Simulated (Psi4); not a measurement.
**BBrF2 (SMILES FB(F)Br) at M06-L/aug-cc-pVDZ**

What is the vertical singlet–triplet gap of BBrF2 at M06-L/aug-cc-pVDZ? 

The results are computed with Psi4 1.11.

## Step 1: The system as given

The species is BBrF2 (4 atoms), meant as a singlet with charge 0. As SMILES, `FB(F)Br`. Geometry: relaxed at PBE0-D4/def2-TZVP.

Bond lengths: F1–B2 1.309 Å, B2–F3 1.309 Å, B2–Br4 1.903 Å. Angles: F1–B2–F3 119.2°, F1–B2–Br4 120.4°, F3–B2–Br4 120.4°.

## Step 2: A single-point energy at M06-L/aug-cc-pVDZ

input.dat

```
memory 2200 MB

molecule m {
  0 1
  F
  B 1 r2
  F 2 r3 1 a3
  Br 2 r4 1 a4 3 d4

  r2 = 1.309009
  r3 = 1.309017
  a3 = 119.21827
  r4 = 1.902693
  a4 = 120.39094
  d4 = 179.99943
  symmetry c1
  no_reorient
  no_com
}

set basis aug-cc-pVDZ
set reference rks
set puream true
set e_convergence 1e-09
set d_convergence 1e-08
set scf_type pk
set dft_radial_points 99
set dft_spherical_points 590

energy('m06-l')
```

Started as:

```console
$ psi4 input.dat output.dat -n 1
```

output.dat:

```text
[...]
  Running in c1 symmetry.
[...]
  Nuclear repulsion =  222.994929387424236
[...]
  Multiplicity = 1
[...]
  Nalpha       = 29
  Nbeta        = 29
[...]
    Number of basis functions: 105
[...]
   @RKS iter   1: -2798.49711455414808   -1.49201e+00   7.94144e-03 ADIIS/DIIS
[...]
   @RKS iter  11: -2798.71194784903355    3.18323e-12   7.27664e-09 DIIS
[...]
    Orbital Energies [Eh]
    ---------------------
    Doubly Occupied:
       1A   -482.199913     2A    -62.456168     3A    -56.162525
       4A    -56.160531     5A    -56.159838     6A    -24.560589
       7A    -24.560573     8A     -8.745263     9A     -6.815511
      10A     -6.516383    11A     -6.508063    12A     -6.505466
      13A     -2.585878    14A     -2.584087    15A     -2.582241
      16A     -2.575923    17A     -2.575792    18A     -1.257436
      19A     -1.232177    20A     -0.769866    21A     -0.568161
      22A     -0.527928    23A     -0.480379    24A     -0.478183
      25A     -0.423171    26A     -0.407654    27A     -0.373040
      28A     -0.306088    29A     -0.293423
[...]
  @RKS Final Energy: -2798.71194784903355
   => Energetics <=
    Nuclear Repulsion Energy =            222.9949293874242358
    One-Electron Energy =               -4337.0436310698023590
    Two-Electron Energy =                1431.5949043996313321
    DFT Exchange-Correlation Energy =    -116.2581505662869574
    Empirical Dispersion Energy =           0.0000000000000000
    VV10 Nonlocal Energy =                  0.0000000000000000
    Total Energy =                      -2798.7119478490335496
[...]
 Multipole Moments:
 ------------------------------------------------------------------------------------
     Multipole            Electronic (a.u.)      Nuclear  (a.u.)        Total (a.u.)
 ------------------------------------------------------------------------------------
 L = 1.  Multiply by 2.5417464519 to convert [e a0] to [Debye]
 Dipole X            :          0.0000201           -0.0000241           -0.0000040
 Dipole Y            :          3.3305614           -3.2561802            0.0743812
 Dipole Z            :          1.9532987           -1.9096902            0.0436084
 Magnitude           :                                                    0.0862221
[...]
```

It took 20 s on 1 thread of AMD EPYC 9R45 (Zen 5), shared host; peak memory 1.2 GiB.

## Step 3: The triplet, same level

calc.py

```python
import psi4

psi4.set_memory(2200000000)
psi4.set_num_threads(1)
psi4.set_output_file('bbrf2.out', False)

geom = psi4.geometry("""
0 3
F     -0.40751944    -2.58229185    -0.20762421
B     -0.24177156    -0.11967636    -0.04302906
F     -2.29114175     1.24652004    -0.27259299
Br     2.94043275     1.45544816     0.52324627
units au
symmetry c1
""")

psi4.set_options({
    'reference': 'uks',
    'puream': True,
    'e_convergence': 1e-09,
    'd_convergence': 1e-08,
    'scf_type': 'pk',
    'dft_radial_points': 99,
    'dft_spherical_points': 590,
    'maxiter': 100,
})

e, wfn = psi4.energy('m06-l/aug-cc-pVDZ', molecule=geom, return_wfn=True)
psi4.oeprop(wfn, 'MAYER_INDICES', 'QUADRUPOLE', 'LOWDIN_CHARGES')
print(f'total energy {e:.8f} hartree = {e * 27.211386:.5f} eV')
```

Started as:

```console
$ python calc.py
```

bbrf2.out:

```text
[...]
  Running in c1 symmetry.
[...]
  Nuclear repulsion =  222.994940131163503
[...]
  Multiplicity = 3
[...]
  Nalpha       = 30
  Nbeta        = 28
[...]
    Number of basis functions: 105
[...]
   @UKS iter   1: -2798.19803715830813   -1.19294e+00   8.01995e-03 ADIIS/DIIS
[...]
   @UKS iter  14: -2798.45237290143587    9.09495e-13   7.80122e-09 DIIS
[...]
   @S^2 Observed:                2.006939739E+00
[...]
    Orbital Energies [Eh]
    ---------------------
    Alpha Occupied:
       1A   -482.295993     2A    -62.549194     3A    -56.258783
       4A    -56.253953     5A    -56.252135     6A    -24.517584
       7A    -24.517566     8A     -8.837127     9A     -6.710112
      10A     -6.613243    11A     -6.600510    12A     -6.592315
      13A     -2.682022    14A     -2.680231    15A     -2.674073
      16A     -2.664229    17A     -2.663999    18A     -1.215040
      19A     -1.190851    20A     -0.849652    21A     -0.535255
      22A     -0.489152    23A     -0.480549    24A     -0.444275
      25A     -0.407291    26A     -0.383610    27A     -0.383519
      28A     -0.369478    29A     -0.362090    30A     -0.046458
    Alpha Virtual:
[...]
  @UKS Final Energy: -2798.45237290143587
   => Energetics <=
    Nuclear Repulsion Energy =            222.9949401311635029
    One-Electron Energy =               -4334.9577831366877945
    Two-Electron Energy =                1429.7601419910315599
    DFT Exchange-Correlation Energy =    -116.2496718869427781
    Empirical Dispersion Energy =           0.0000000000000000
    VV10 Nonlocal Energy =                  0.0000000000000000
    Total Energy =                      -2798.4523729014358651
  UHF NO Occupations:
  HONO-2 :   28  A 1.9984999
  HONO-1 :   29  A 1.0000000
[...]
 Multipole Moments:
 ------------------------------------------------------------------------------------
     Multipole            Electronic (a.u.)      Nuclear  (a.u.)        Total (a.u.)
 ------------------------------------------------------------------------------------
 L = 1.  Multiply by 2.5417464519 to convert [e a0] to [Debye]
 Dipole X            :          4.5085049           -3.3408945            1.1676104
 Dipole Y            :          2.2315991           -1.6536659            0.5779332
 Dipole Z            :          0.8022963           -0.5945056            0.2077907
 Magnitude           :                                                    1.3192793
 L = 2.  Multiply by 1.3450342976 to convert [e a0^2] to [Debye ang]
 Quadrupole XX       :       -274.4490099          248.5004843          -25.9485256
 Quadrupole XY       :        -83.1326744           82.6450339           -0.4876405
[...]
```

The script printed:

```text
total energy -2798.45237290 hartree = -76149.76772 eV
```

Wall time 36 s (1 thread of AMD EPYC 9R45 (Zen 5), shared host); peak memory 1.2 GiB.

## Step 4: Summary of results

At M06-L/aug-cc-pVDZ:

| quantity | value |
| --- | --- |
| singlet: total energy | -2798.71195 Eh |
| singlet: dipole moment | 0.22 D |
| singlet: HOMO energy | -7.98 eV |
| singlet: LUMO energy | -1.07 eV |
| singlet: HOMO–LUMO gap | 6.91 eV |
| triplet: total energy | -2798.45237 Eh |
| triplet: dipole moment | 3.35 D |
| triplet: HOMO energy (highest over α and β) | -1.26 eV |
| triplet: ⟨S²⟩ | 2.007 |
| vertical energy of the triplet above the singlet | 7.063 eV |

In words: At this shape the triplet lies 7.06 eV (682 kJ/mol) above the singlet.
